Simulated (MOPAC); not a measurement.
**AM1 run of C2H2FSn (SMILES C#[C][SnH][F])**

Aim: the vertical ionisation energy of C2H2FSn at AM1, from 2 runs. 

Program for the calculation: MOPAC 23.2.5.

12 further runs of the same task are left out: 12 set aside as unsound or not needed.

## 1. The system as given

C2H2FSn: 6 atoms, total charge 0, spin state doublet. SMILES: `C#[C][SnH][F]`. Geometry: optimised at AM1.

Bond lengths: C1–C2 1.208 Å, C2–Sn3 2.043 Å, Sn3–F4 1.900 Å, C1–H5 1.062 Å, Sn3–H6 1.697 Å. Angles: C1–C2–Sn3 179.2°, C2–Sn3–F4 101.8°, C2–C1–H5 179.8°, C2–Sn3–H6 114.4°, F4–Sn3–H6 108.0°.

## 2. Vibrational wavenumbers at AM1

Input file mol.mop:

```
thermo force uhf am1 aux(precision=9) threads=1
C2H2FSn, AM1

C -0.130274 1 0.863475 1 -1.625407 1
C 0.156457 1 0.280671 1 -0.607100 1
Sn 0.620894 1 -0.725079 1 1.108984 1
F -0.633822 1 -2.151562 1 1.074710 1
H -0.386027 1 1.376207 1 -2.519610 1
H 0.364838 1 0.162760 1 2.532452 1
```

On the command line:

```console
$ mopac mol.mop
```

mol.out:

```text
MOPAC v23.2.5
AM1 CALCULATION RESULTS
[...]
           Empirical Formula: C2 H2 Sn F  =     6 atoms
      MOLECULAR POINT GROUP   :   C1
[...]
 DIPOLE           X         Y         Z       TOTAL
 POINT-CHG.     2.671    -4.479     2.487     5.778
 HYBRID        -2.268     1.632    -0.992     2.965
 SUM            0.402    -2.847     1.496     3.241
          GRADIENT NORM =   0.01148
[...]
          ZERO POINT ENERGY      16.838 KCAL/MOL
[...]
 FREQUENCY           114.20         C 1 -- Sn3         +37.5% (219.2%)      5.5%
[...]
 FREQUENCY           245.23         C 1 -- C 2         +49.5% (147.5%)      0.0%
[...]
 FREQUENCY           891.05         C 1 -- H 5         +87.8% ( 96.0%)      0.0%
[...]
 FREQUENCY          1694.02         Sn3 -- H 6        +100.0% (100.0%)    100.0%
[...]
 FREQUENCY          2204.84         C 1 -- C 2         +56.3% (100.8%)    100.0%
[...]
 FREQUENCY          3435.61         C 1 -- H 5         +92.7% ( 99.5%)    100.0%
[...]
   TEMP. (K)   PARTITION FUNCTION   H.O.F.    ENTHALPY  HEAT CAPACITY ENTROPY
                                   KCAL/MOL   CAL/MOLE    CAL/K/MOL  CAL/K/MOL
 298.00  VIB.     0.6790D+01                  1664.9062    11.4548     9.3935
         ROT.     0.1187D+06                   888.2803     2.9808    26.1992
         INT.     0.8057D+06                  2553.1865    14.4356    35.5927
         TRA.     0.2025D+28                  1480.4672     4.9680    41.1854
         TOT.                        7.558    4033.6537    19.4036    76.7781
 200.00  VIB.     0.2759D+01                   693.9383     8.1261     5.4866
         ROT.     0.6524D+05                   596.1613     2.9808    25.0106
[...]
           FORCE CONSTANT IN CARTESIAN COORDINATES (Millidynes/A)
    ATOM   CHEMICAL       X               Y               Z
   NUMBER   SYMBOL  FORCE CONSTANT  FORCE CONSTANT  FORCE CONSTANT
      1       C       23.393805        1.247165        1.258739
      2       C       19.499721        0.780642        0.690805
      3      Sn        2.861818        4.730769        1.615710
      4       F        0.310831        4.072574        0.081548
      5       H        6.384165        0.355805        0.359286
      6       H        0.379262        0.391341        1.133423
[...]
 * JOB ENDED NORMALLY *
[...]
```

Run time: 0.16 s. Hardware: 1 thread of Arm Neoverse V2, shared host.

## 3. The singlet cation: the energy at AM1

Input file input.mop:

```
AM1 DISP CHARGE=1 1SCF AUX(PRECISION=6) THREADS=1
energy of C2H2FSn

C     -0.130274 +1     0.863475 +1    -1.625407 +1
C      0.156457 +1     0.280671 +1    -0.607100 +1
Sn     0.620894 +1    -0.725079 +1     1.108984 +1
F     -0.633822 +1    -2.151562 +1     1.074710 +1
H     -0.386027 +1     1.376207 +1    -2.519610 +1
H      0.364838 +1     0.162760 +1     2.532452 +1
```

On the command line:

```console
$ mopac input.mop
```

input.out:

```text
MOPAC v23.2.5
AM1 CALCULATION RESULTS
[...]
           Empirical Formula: C2 H2 Sn F  =     6 atoms
      MOLECULAR POINT GROUP   :   C1
[...]
     SCF FIELD WAS ACHIEVED
[...]
                              SUM =        171.06680 KCAL/MOL = FINAL HEAT OF FORMATION
          TOTAL ENERGY            =       -825.65884 EV
          ELECTRONIC ENERGY       =      -1710.86744 EV
          CORE-CORE REPULSION     =        885.20860 EV
          COSMO AREA              =        120.80 SQUARE ANGSTROMS
          COSMO VOLUME            =        108.73 CUBIC ANGSTROMS
          IONIZATION POTENTIAL    =         15.226991 EV
          HOMO LUMO ENERGIES (EV) =        -15.227 -6.730
          NO. OF FILLED LEVELS    =         10
          MOLECULAR WEIGHT        =        163.7262         POINT GROUP:  C1
[...]
                             CARTESIAN COORDINATES
   1    C       -0.130274000     0.863475000    -1.625407000
   2    C        0.156457000     0.280671000    -0.607100000
   3   Sn        0.620894000    -0.725079000     1.108984000
   4    F       -0.633822000    -2.151562000     1.074710000
   5    H       -0.386027000     1.376207000    -2.519610000
   6    H        0.364838000     0.162760000     2.532452000
           Empirical Formula: C2 H2 Sn F  =     6 atoms
      MOLECULAR POINT GROUP   :   C1
[...]
              NET ATOMIC CHARGES AND DIPOLE CONTRIBUTIONS
  ATOM NO.   TYPE          CHARGE      No. of ELECS.   s-Pop       p-Pop
    1          C          -0.037307        4.0373     1.28232     2.75499
    2          C          -0.731210        4.7312     1.40458     3.32663
    3         Sn           2.421572        1.5784     0.95147     0.62695
    4          F          -0.637797        7.6378     1.88074     5.75705
    5          H           0.232631        0.7674     0.76737
    6          H          -0.247889        1.2479     1.24789
 DIPOLE           X         Y         Z       TOTAL
 POINT-CHG.     5.954     1.636     2.525     6.671
 HYBRID        -0.299    -0.489    -1.637     1.734
 SUM            5.656     1.148     0.889     5.839
[...]
 * JOB ENDED NORMALLY *
[...]
```

Wall time 0.02 s (1 thread of Arm Neoverse V2, shared host).

## 4. Results

At AM1:

| quantity | value |
| --- | --- |
| run 2, AM1: heat of formation | 7.6 kcal/mol |
| run 2, AM1: lowest harmonic wavenumber | 114 cm⁻¹ |
| run 2, AM1: highest harmonic wavenumber | 3436 cm⁻¹ |
| run 2, AM1: zero-point energy | 70.4 kJ/mol |
| singlet cation: total energy | -30.34240 Eh |
| singlet cation: HOMO energy | -15.23 eV |
| singlet cation: LUMO energy | -6.73 eV |
| singlet cation: HOMO–LUMO gap | 8.50 eV |
| singlet cation: heat of formation | 171.1 kcal/mol |
| vertical ionisation energy (to the singlet cation) | 7.090 eV |

**Reading.** The vertical ionisation energy comes to 7.09 eV (164 kcal/mol). Only the singlet of the ionised species was computed; a triplet could lie lower. All 12 modes (run 2, AM1) are real, so the shape is a minimum at this level.
